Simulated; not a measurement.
**Si on a two-dimensional sheet of AlP of the honeycomb type: a probe moved over the surface at fixed height**

A grid of calculations on Si on a two-dimensional sheet of AlP of the honeycomb type (2 atoms of substrate and one adsorbate in a 1 × 1 cell), to see where the energy is lowest and how it rises around there.

Program: an electronic-structure code. Level of theory: DFT PBE+D3(BJ), scalar-relativistic, plane waves, PAW. These are calculated values, not measurements.

2 further runs of the same task are left out: 2 set aside as unsound or not needed.

## 1. The system as given

It takes space group P3m1 (No. 156, trigonal). The conventional cell has a = 3.926 Å, b = 3.926 Å, c = 17.409 Å, α = 90.00°, β = 90.00°, γ = 120.00°. Al (site symmetry 3m) has 3 P at 2.27 Å as nearest neighbours. P (site symmetry 3m) is surrounded by 3 Al at 2.27 Å and 1 Si at 2.51 Å. Si (site symmetry 3m) is surrounded by 1 P at 2.51 Å.

Structure file:

```cif
data_structure
_symmetry_space_group_name_H-M 'P 1'
_symmetry_Int_Tables_number 1
_cell_length_a 3.9263
_cell_length_b 3.9263
_cell_length_c 17.4088
_cell_angle_alpha 90.000
_cell_angle_beta 90.000
_cell_angle_gamma 120.000
_cell_volume 232.42
loop_
_atom_site_label
_atom_site_type_symbol
_atom_site_fract_x
_atom_site_fract_y
_atom_site_fract_z
_atom_site_occupancy
Al1 Al 0.33333 0.66667 0.23027 1
P1 P 0.66667 0.33333 0.22977 1
Si1 Si 0.66667 0.33333 0.37388 1
```


## 2. The grid

Atoms count from 1 in the order of the input.

Si is moved over the surface cell at a fixed height above a rigid substrate; the origin of the map has the adsorbate above Al1; the height is held at 2.50 Å.

The axes are (1) position of Si3 along the first surface vector, from above Al1: 6 values from 0.000 to 0.833, periodic; (2) position of Si3 along the second surface vector, from above Al1: 6 values from 0.000 to 0.833, periodic.

Nothing else is relaxed. Points are written as (first, second).

The two vectors of the plane (Å): (3.926, 0.000, 0.000); (-1.963, 3.400, 0.000).

Below, 8 of the grid's runs; all are launched alike.

## 3. The run at (0/6, 0/6) of the map's two axes

A dipole layer in the vacuum cancels the field that periodic copies would set up if the slab's two faces differ.

The input, input.yaml:

```yaml
crystal:
  lattice:
    - [3.9263056458, 0.0, 0.0]
    - [-1.9631528229, 3.4002804323, 0.0]
    - [0.0, 0.0, 17.4087508995]
  atoms:
    - { symbol: Al, position: [0.3333333333, 0.6666666667, 0.230272173] }
    - { symbol: P, position: [0.6666666667, 0.3333333333, 0.2297695006] }
    - { symbol: Si, position: [0.3333333333, 0.6666666667, 0.3738781109], spin: 2.0 }
basis:
  ecutwfc: 420
kpoints:
  mp_grid: { grid: [9, 9, 1] }
hamiltonian:
  xc: pbe
  pseudopotentials: { kind: paw, paw: { folder: soft_1 } }
  dispersion: d3bj
scf:
  occupations: { method: gaussian, width: 0.05 }
output:
  forces: true
  eigenvalues: true
  populations: true
magnetization:
  spin_polarized: true
efield:
  axis: 3
  dipole_correction: true
  ramp_width: 0.04
```

On the command line:

```
$ dft run input.yaml --threads 1 --pin off --max-ram 3072MiB --backend cpu --events-out ev --progress --plain --runs-dir out
```

The log of the run, shortened:

```text
Warning: RAYON_NUM_THREADS=1 ignored (pool sized by the plan → 1); use --threads N
[...]
Pseudopotentials: kind: paw
Pseudopotential: Al, paw, valence charge 3, recommended cutoff 420 eV (normal), <dir>
Pseudopotential: P, paw, valence charge 5, recommended cutoff 420 eV (normal), <dir>
Pseudopotential: Si, paw, valence charge 4, recommended cutoff 420 eV (normal), <dir>
Functional definition: PBE
[...]
Crystal: 3 atoms, lattice volume = 232.416 Å³
Basis set: ecut = 420 eV, 4583 PW (Γ), exchange–correlation on 54×54×240 points (8 copies of the dense FFT grid, shifted against one another)
Bands: 11, of which v1, the nominal top of the filled ones, is band 6 counted from 1 (5 counted from 0)
Symmetry: 6 space group operations
k-points: 12 of 81 (time reversal used)
[...]
Starting moments: Σ|m| = 2 μB on 1 of 3 sites
[...]
SCF iter   1: F=—  HF=-1927.406791 eV  |F-HF|=—  |Δ(HF+E_count)|=         —  Δρ=1.58e-2 (↑1.58e-2 ↓1.16e-2)  dr2=3.50e0  dr2_m=1.25e-1  M=1.220 μB ∫|m|=1.221 μB  β_m=0.30  ethr=3.10e-3  p=-0.000 e·Å  D=-3.82e-8 V/Å  ΔV_dip=0.00 eV  dr2_dipole=2.28e-1  V_vac-E_F(+/−)=5.45/5.45 eV  [...]
spin=Collinear: LDOS preconditioning applied to the charge; magnetization (m = ρ↑ − ρ↓) channel mixes plain (no charge-response kernel on spin).
[...]
spin-set hold released at iteration 7 (site moments contracting): the magnetisation degrees of freedom join the quasi-Newton model from the next iteration; the mixer history was flushed
[...]
density mixer auto → msr1: a metal under ldos (density of states about μ 0.94 of a free-electron gas's, 8 screened modes)
[...]
WARN: the starting moments were not kept: the SCF closed with an absolute magnetisation of 4.8e-5 μB, where they sum to 2 μB in size (1 site). That is at most 0.1 of that sum. Measured as dr2_m measures the in/out step, that magnetisation stands 1.5e-10 eV from none, at or under the [...]
SCF converged after 29 iterations
Magnetization: 0.0000 μB (6.0000 up, 6.0000 down)
Absolute magnetization: 0.0000 μB (∫|ρ↑−ρ↓|, with the PAW one-centre terms)
Spin contamination: 0.0000 ħ² per cell (⟨S²⟩ above its minimum at these occupations)
Per-site moments (μB) at R_I (Å): [(1.292241581373044e-6, 0.935084086335322), (2.134511846250502e-6, 0.935084086335322), (1.4134410720480386e-5, 1.0312500002434435)]
Free energy (F): -1927.104971 eV
[...]
E sigma→0 (E₀):  -1927.103138 eV
Entropy (-TS):   -0.003666 eV (-1.222 meV/atom)
Fermi energy:    -1.679840 eV
Dipole field:    D = -0.047650 V/Å  (p = -0.061202 e·Å, saw-weighted, corrected)
Work function:   Φ+ = 4.9202 eV   Φ− = 4.0907 eV
Levels:          The Fermi level and band energies are counted from a zero that moves with the ramp; work functions are not
[...]
--- Forces (eV/Å), atoms counted from 1 ---
  atom   1  Al     0.00000000    -0.00000000     0.09320968
  atom   2  P     -0.00000000     0.00000000    -0.20393519
  atom   3  Si     0.00000000     0.00000000     0.11072675
[...]
--- Band table (eV; the first three rows and the last of 24) ---
  k-point 0 ↑: bands = ["-13.7555", "-9.0828", "-4.6976", "-3.9417", "-3.9417", "-1.9600", "0.5514", "0.5514", "1.0466", "1.7626", "2.1739"]
[...]
--- Löwdin populations: 3 sites ---
  site symbol       q [e]    m [muB]
     0     Al      2.6319     0.0000
     1      P      5.2396     0.0000
     2     Si      3.9916     0.0000
  spilling = 0.011409 (of n_electrons = 12.000000)
```

Run time: 23 s. Hardware: 1 thread of Arm Neoverse V1, shared host; peak memory 0.4 GiB.

Read from this run: work function 4.92 eV (top face), 4.09 eV (bottom face); dipole along +c -0.061 e·Å per cell.

## 4. The run at (0/6, 2/6) of the map's two axes

Changes to input.yaml since step 3:

```diff
@@ -8,3 +8,3 @@
     - { symbol: P, position: [0.6666666667, 0.3333333333, 0.2297695006] }
-    - { symbol: Si, position: [0.3333333333, 0.6666666667, 0.3738781109], spin: 2.0 }
+    - { symbol: Si, position: [0.3333333333, 1.0, 0.3738781109], spin: 2.0 }
 basis:
```

On the command line:

```
$ dft run input.yaml --threads 1 --pin off --max-ram 3072MiB --backend cpu --events-out ev --progress --plain --runs-dir out
```

The log of the run, shortened:

```text
[...]
WARN: the starting moments were not kept: the SCF closed with an absolute magnetisation of 1.3e-5 μB, where they sum to 2 μB in size (1 site). That is at most 0.1 of that sum. Measured as dr2_m measures the in/out step, that magnetisation stands 1.6e-11 eV from none, at or under the [...]
SCF converged after 23 iterations
Magnetization: -0.0000 μB (6.0000 up, 6.0000 down)
Absolute magnetization: 0.0000 μB (∫|ρ↑−ρ↓|, with the PAW one-centre terms)
Spin contamination: 0.0000 ħ² per cell (⟨S²⟩ above its minimum at these occupations)
Per-site moments (μB) at R_I (Å): [(1.8318271700843522e-7, 0.9350840862407883), (-6.340829847980074e-7, 0.9350840862407883), (-7.074282365636584e-7, 1.164015880058789)]
Free energy (F): -1927.386271 eV
[...]
E sigma→0 (E₀):  -1927.384598 eV
Entropy (-TS):   -0.003347 eV (-1.116 meV/atom)
Fermi energy:    -1.217472 eV
Dipole field:    D = -0.035871 V/Å  (p = -0.046074 e·Å, saw-weighted, corrected)
Work function:   Φ+ = 4.3081 eV   Φ− = 3.6836 eV
Levels:          The Fermi level and band energies are counted from a zero that moves with the ramp; work functions are not
[...]
--- Forces (eV/Å), atoms counted from 1 ---
  atom   1  Al    -0.03813237     0.16717936     0.76995003
  atom   2  P     -0.33657239    -0.59074375     0.07659290
  atom   3  Si     0.37470119     0.42356356    -0.84654288
[...]
--- Band table (eV; the first three rows and the last of 82) ---
  k-point 0 ↑: bands = ["-13.7372", "-8.8164", "-4.6741", "-3.9122", "-3.8717", "-1.3197", "0.3626", "0.9126", "1.0395", "1.8682", "1.9881"]
[...]
--- Löwdin populations: 3 sites ---
  site symbol       q [e]    m [muB]
     0     Al      2.5940     0.0000
     1      P      5.2818    -0.0000
     2     Si      3.9853    -0.0000
  spilling = 0.011568 (of n_electrons = 12.000000)
```

It took 63 s on 1 thread of Arm Neoverse V1, shared host; peak memory 0.52 GiB.

Read from this run: work function 4.31 eV (top face), 3.68 eV (bottom face); dipole along +c -0.046 e·Å per cell.

## 5. Grid point (2/6, 4/6) of the map's two axes

Changes to input.yaml since step 4:

```diff
@@ -8,3 +8,3 @@
     - { symbol: P, position: [0.6666666667, 0.3333333333, 0.2297695006] }
-    - { symbol: Si, position: [0.3333333333, 1.0, 0.3738781109], spin: 2.0 }
+    - { symbol: Si, position: [0.6666666667, 1.3333333333, 0.3738781109], spin: 2.0 }
 basis:
```

On the command line:

```
$ dft run input.yaml --threads 1 --pin off --max-ram 3072MiB --backend cpu --events-out ev --progress --plain --runs-dir out
```

The log of the run, shortened:

```text
[...]
WARN: the starting moments were not kept: the SCF closed with an absolute magnetisation of 2.6e-5 μB, where they sum to 2 μB in size (1 site). That is at most 0.1 of that sum. Measured as dr2_m measures the in/out step, that magnetisation stands 4.5e-11 eV from none, at or under the [...]
this state was not tested for a lower state beside it, because the mixer in use, unlike msr1, does not test its closes by its own steps (another_mixer; see scf.mixing.algorithm and scf.lower_state_search)
SCF converged after 19 iterations
Magnetization: 0.0000 μB (6.0000 up, 6.0000 down)
Absolute magnetization: 0.0000 μB (∫|ρ↑−ρ↓|, with the PAW one-centre terms)
Spin contamination: 0.0000 ħ² per cell (⟨S²⟩ above its minimum at these occupations)
Per-site moments (μB) at R_I (Å): [(4.963312660127765e-6, 0.935084086335322), (8.761535301245643e-7, 0.935084086335322), (8.730593474643484e-7, 1.0348597459141509)]
Free energy (F): -1927.843131 eV
[...]
E sigma→0 (E₀):  -1927.841584 eV
Entropy (-TS):   -0.003093 eV (-1.031 meV/atom)
Fermi energy:    -0.790522 eV
Dipole field:    D = -0.054919 V/Å  (p = -0.070538 e·Å, saw-weighted, corrected)
Work function:   Φ+ = 4.0238 eV   Φ− = 3.0678 eV
Levels:          The Fermi level and band energies are counted from a zero that moves with the ramp; work functions are not
[...]
--- Forces (eV/Å), atoms counted from 1 ---
  atom   1  Al     0.00000000    -0.00000000     0.84781345
  atom   2  P      0.00000000     0.00000000     0.16803853
  atom   3  Si     0.00000000     0.00000000    -1.01585131
[...]
--- Band table (eV; the first three rows and the last of 24) ---
  k-point 0 ↑: bands = ["-14.0733", "-8.6669", "-4.7772", "-4.2049", "-4.2049", "-0.7203", "0.0175", "1.3770", "1.3770", "1.6656", "1.6656"]
[...]
--- Löwdin populations: 3 sites ---
  site symbol       q [e]    m [muB]
     0     Al      2.5675     0.0000
     1      P      5.2610     0.0000
     2     Si      4.0144     0.0000
  spilling = 0.013094 (of n_electrons = 12.000000)
```

Run time: 16 s. Hardware: 1 thread of Arm Neoverse V1, shared host; peak memory 0.39 GiB.

From the log: work function 4.02 eV (top face), 3.07 eV (bottom face); dipole along +c -0.071 e·Å per cell.

## 6. Point (4/6, 2/6) of the map's two axes

Changes to input.yaml since step 5:

```diff
@@ -8,3 +8,3 @@
     - { symbol: P, position: [0.6666666667, 0.3333333333, 0.2297695006] }
-    - { symbol: Si, position: [0.6666666667, 1.3333333333, 0.3738781109], spin: 2.0 }
+    - { symbol: Si, position: [1.0, 1.0, 0.3738781109], spin: 2.0 }
 basis:
```

On the command line:

```
$ dft run input.yaml --threads 1 --pin off --max-ram 3072MiB --backend cpu --events-out ev --progress --plain --runs-dir out
```

The log of the run, shortened:

```text
[...]
WARN: the starting moments were not kept: the SCF closed with an absolute magnetisation of 1.3e-5 μB, where they sum to 2 μB in size (1 site). That is at most 0.1 of that sum. Measured as dr2_m measures the in/out step, that magnetisation stands 1.5e-11 eV from none, at or under the [...]
SCF converged after 29 iterations
Magnetization: 0.0000 μB (6.0000 up, 6.0000 down)
Absolute magnetization: 0.0000 μB (∫|ρ↑−ρ↓|, with the PAW one-centre terms)
Spin contamination: 0.0000 ħ² per cell (⟨S²⟩ above its minimum at these occupations)
Per-site moments (μB) at R_I (Å): [(5.516232721249272e-7, 0.935084086335322), (-5.339027488074342e-7, 0.935084086335322), (6.472638676313014e-6, 1.392065293459994)]
Free energy (F): -1926.982442 eV
[...]
E sigma→0 (E₀):  -1926.981100 eV
Entropy (-TS):   -0.002682 eV (-0.894 meV/atom)
Fermi energy:    -1.201586 eV
Dipole field:    D = -0.022158 V/Å  (p = -0.028460 e·Å, saw-weighted, corrected)
Work function:   Φ+ = 4.1980 eV   Φ− = 3.8123 eV
Levels:          The Fermi level and band energies are counted from a zero that moves with the ramp; work functions are not
[...]
--- Forces (eV/Å), atoms counted from 1 ---
  atom   1  Al    -0.00000000    -0.00000000     0.79475690
  atom   2  P      0.00000000     0.00000000     0.09188177
  atom   3  Si     0.00000000    -0.00000000    -0.88663879
[...]
--- Band table (eV; the first three rows and the last of 24) ---
  k-point 0 ↑: bands = ["-13.5624", "-8.8526", "-4.5429", "-3.7414", "-3.7414", "-1.2772", "0.5464", "0.5464", "0.6752", "1.9952", "2.3767"]
[...]
--- Löwdin populations: 3 sites ---
  site symbol       q [e]    m [muB]
     0     Al      2.5813     0.0000
     1      P      5.3115    -0.0000
     2     Si      3.9715     0.0000
  spilling = 0.011316 (of n_electrons = 12.000000)
```

It took 22 s on 1 thread of Arm Neoverse V1, shared host; peak memory 0.4 GiB.

Read from this run: work function 4.20 eV (top face), 3.81 eV (bottom face); dipole along +c -0.028 e·Å per cell.

## 7. Grid point (0/6, 1/6) of the map's two axes

Changes to input.yaml since step 6:

```diff
@@ -8,3 +8,3 @@
     - { symbol: P, position: [0.6666666667, 0.3333333333, 0.2297695006] }
-    - { symbol: Si, position: [1.0, 1.0, 0.3738781109], spin: 2.0 }
+    - { symbol: Si, position: [0.3333333333, 0.8333333333, 0.3738781109], spin: 2.0 }
 basis:
```

On the command line:

```
$ dft run input.yaml --threads 1 --pin off --max-ram 3072MiB --backend cpu --events-out ev --progress --plain --runs-dir out
```

The log of the run, shortened:

```text
[...]
WARN: the starting moments were not kept: the SCF closed with an absolute magnetisation of 1.1e-5 μB, where they sum to 2 μB in size (1 site). That is at most 0.1 of that sum. Measured as dr2_m measures the in/out step, that magnetisation stands 1.0e-11 eV from none, at or under the [...]
SCF converged after 20 iterations
Magnetization: 0.0000 μB (6.0000 up, 6.0000 down)
Absolute magnetization: 0.0000 μB (∫|ρ↑−ρ↓|, with the PAW one-centre terms)
Spin contamination: 0.0000 ħ² per cell (⟨S²⟩ above its minimum at these occupations)
Per-site moments (μB) at R_I (Å): [(2.0801386733792585e-7, 0.9350840862407883), (-8.43985104488111e-7, 0.9350840862407883), (1.2235330713438859e-6, 1.0659928069481135)]
Free energy (F): -1927.216249 eV
[...]
E sigma→0 (E₀):  -1927.214609 eV
Entropy (-TS):   -0.003280 eV (-1.093 meV/atom)
Fermi energy:    -1.514297 eV
Dipole field:    D = -0.039763 V/Å  (p = -0.051073 e·Å, saw-weighted, corrected)
Work function:   Φ+ = 4.6657 eV   Φ− = 3.9735 eV
Levels:          The Fermi level and band energies are counted from a zero that moves with the ramp; work functions are not
[...]
--- Forces (eV/Å), atoms counted from 1 ---
  atom   1  Al     0.04023216     0.04136670     0.45124664
  atom   2  P     -0.09570330    -0.42418055    -0.09919719
  atom   3  Si     0.05547060     0.38281433    -0.35205008
[...]
--- Band table (eV; the first three rows and the last of 82) ---
  k-point 0 ↑: bands = ["-13.7010", "-9.0013", "-4.6729", "-3.9256", "-3.8211", "-1.7451", "0.4070", "0.7296", "1.2643", "1.6766", "1.9961"]
[...]
--- Löwdin populations: 3 sites ---
  site symbol       q [e]    m [muB]
     0     Al      2.6180     0.0000
     1      P      5.2677    -0.0000
     2     Si      3.9775     0.0000
  spilling = 0.011404 (of n_electrons = 12.000000)
```

It took 54 s on 1 thread of Arm Neoverse V1, shared host; peak memory 0.52 GiB.

This gives work function 4.67 eV (top face), 3.97 eV (bottom face); dipole along +c -0.051 e·Å per cell.

## 8. Point (0/6, 3/6) of the map's two axes

Changes to input.yaml since step 7:

```diff
@@ -8,3 +8,3 @@
     - { symbol: P, position: [0.6666666667, 0.3333333333, 0.2297695006] }
-    - { symbol: Si, position: [0.3333333333, 0.8333333333, 0.3738781109], spin: 2.0 }
+    - { symbol: Si, position: [0.3333333333, 1.1666666667, 0.3738781109], spin: 2.0 }
 basis:
```

On the command line:

```
$ dft run input.yaml --threads 1 --pin off --max-ram 3072MiB --backend cpu --events-out ev --progress --plain --runs-dir out
```

The log of the run, shortened:

```text
Warning: RAYON_NUM_THREADS=1 ignored (pool sized by the plan → 1); use --threads N
[...]
[... 5 set-up lines as earlier in the session ...]
[...]
Crystal: 3 atoms, lattice volume = 232.416 Å³
Basis set: ecut = 420 eV, 4583 PW (Γ), exchange–correlation on 54×54×240 points (8 copies of the dense FFT grid, shifted against one another)
Bands: 11, of which v1, the nominal top of the filled ones, is band 6 counted from 1 (5 counted from 0)
Symmetry: 2 space group operations
k-points: 25 of 81 (time reversal used)
[...]
Starting moments: Σ|m| = 2 μB on 1 of 3 sites
[...]
Free energy (F): -1927.447771 eV
[...]
E sigma→0 (E₀):  -1927.446096 eV
Entropy (-TS):   -0.003351 eV (-1.117 meV/atom)
Fermi energy:    -1.039933 eV
Dipole field:    D = -0.037307 V/Å  (p = -0.047918 e·Å, saw-weighted, corrected)
Work function:   Φ+ = 4.1275 eV   Φ− = 3.4780 eV
Levels:          The Fermi level and band energies are counted from a zero that moves with the ramp; work functions are not
[...]
--- Forces (eV/Å), atoms counted from 1 ---
  atom   1  Al     0.04892559     0.02824720     0.83848913
  atom   2  P     -0.60302339    -0.34815572     0.20562901
  atom   3  Si     0.55410021     0.31990990    -1.04411900
[...]
--- Band table (eV; the first three rows and the last of 50) ---
  k-point 0 ↑: bands = ["-13.7720", "-8.7407", "-4.6802", "-3.9288", "-3.9145", "-1.0380", "0.3115", "0.7209", "1.1032", "1.7743", "2.1697"]
[...]
--- Löwdin populations: 3 sites ---
  site symbol       q [e]    m [muB]
     0     Al      2.5797     0.0048
     1      P      5.2804     0.0025
     2     Si      3.9960     0.0548
  spilling = 0.011992 (of n_electrons = 12.000000)
```

Run time: 36 s. Hardware: 1 thread of Arm Neoverse V1, shared host; peak memory 0.45 GiB.

This gives work function 4.13 eV (top face), 3.48 eV (bottom face); dipole along +c -0.048 e·Å per cell.

## 9. Point (1/6, 2/6) of the map's two axes

Changes to input.yaml since step 8:

```diff
@@ -8,3 +8,3 @@
     - { symbol: P, position: [0.6666666667, 0.3333333333, 0.2297695006] }
-    - { symbol: Si, position: [0.3333333333, 1.1666666667, 0.3738781109], spin: 2.0 }
+    - { symbol: Si, position: [0.5, 1.0, 0.3738781109], spin: 2.0 }
 basis:
```

On the command line:

```
$ dft run input.yaml --threads 1 --pin off --max-ram 3072MiB --backend cpu --events-out ev --progress --plain --runs-dir out
```

The log of the run, shortened:

```text
Warning: RAYON_NUM_THREADS=1 ignored (pool sized by the plan → 1); use --threads N
[...]
[... 5 set-up lines as earlier in the session ...]
[...]
Crystal: 3 atoms, lattice volume = 232.416 Å³
Basis set: ecut = 420 eV, 4583 PW (Γ), exchange–correlation on 54×54×240 points (8 copies of the dense FFT grid, shifted against one another)
Bands: 11, of which v1, the nominal top of the filled ones, is band 6 counted from 1 (5 counted from 0)
[... 1 set-up line as earlier in the session ...]
k-points: 25 of 81 (time reversal used)
[...]
Starting moments: Σ|m| = 2 μB on 1 of 3 sites
[...]
WARN: the starting moments were not kept: the SCF closed with an absolute magnetisation of 5.5e-6 μB, where they sum to 2 μB in size (1 site). That is at most 0.1 of that sum. Measured as dr2_m measures the in/out step, that magnetisation stands 2.6e-12 eV from none, at or under the [...]
Per-site moments (μB) at R_I (Å): [(4.3890194376526395e-8, 0.9350840862438685), (-2.4092233711098474e-7, 0.9350840862438685), (2.990335619650179e-7, 1.1322847996519176)]
Free energy (F): -1927.517074 eV
[...]
E sigma→0 (E₀):  -1927.516719 eV
Entropy (-TS):   -0.000710 eV (-0.237 meV/atom)
Fermi energy:    -1.291331 eV
Dipole field:    D = -0.042795 V/Å  (p = -0.054966 e·Å, saw-weighted, corrected)
Work function:   Φ+ = 4.4322 eV   Φ− = 3.6873 eV
Levels:          The Fermi level and band energies are counted from a zero that moves with the ramp; work functions are not
[...]
--- Forces (eV/Å), atoms counted from 1 ---
  atom   1  Al     0.00000000     0.13009137     0.70080413
  atom   2  P      0.00000000    -0.64312774     0.04111424
  atom   3  Si     0.00000000     0.51303517    -0.74191818
[...]
--- Band table (eV; the first three rows and the last of 50) ---
  k-point 0 ↑: bands = ["-13.7851", "-8.8250", "-4.7125", "-3.9415", "-3.8813", "-1.3789", "0.3339", "0.6305", "1.2150", "1.8397", "2.1902"]
[...]
--- Löwdin populations: 3 sites ---
  site symbol       q [e]    m [muB]
     0     Al      2.5952    -0.0000
     1      P      5.2750    -0.0000
     2     Si      3.9882     0.0000
  spilling = 0.011792 (of n_electrons = 12.000000)
```

It took 34 s on 1 thread of Arm Neoverse V1, shared host; peak memory 0.45 GiB.

This gives work function 4.43 eV (top face), 3.69 eV (bottom face); dipole along +c -0.055 e·Å per cell.

[end of part 1 of 2]
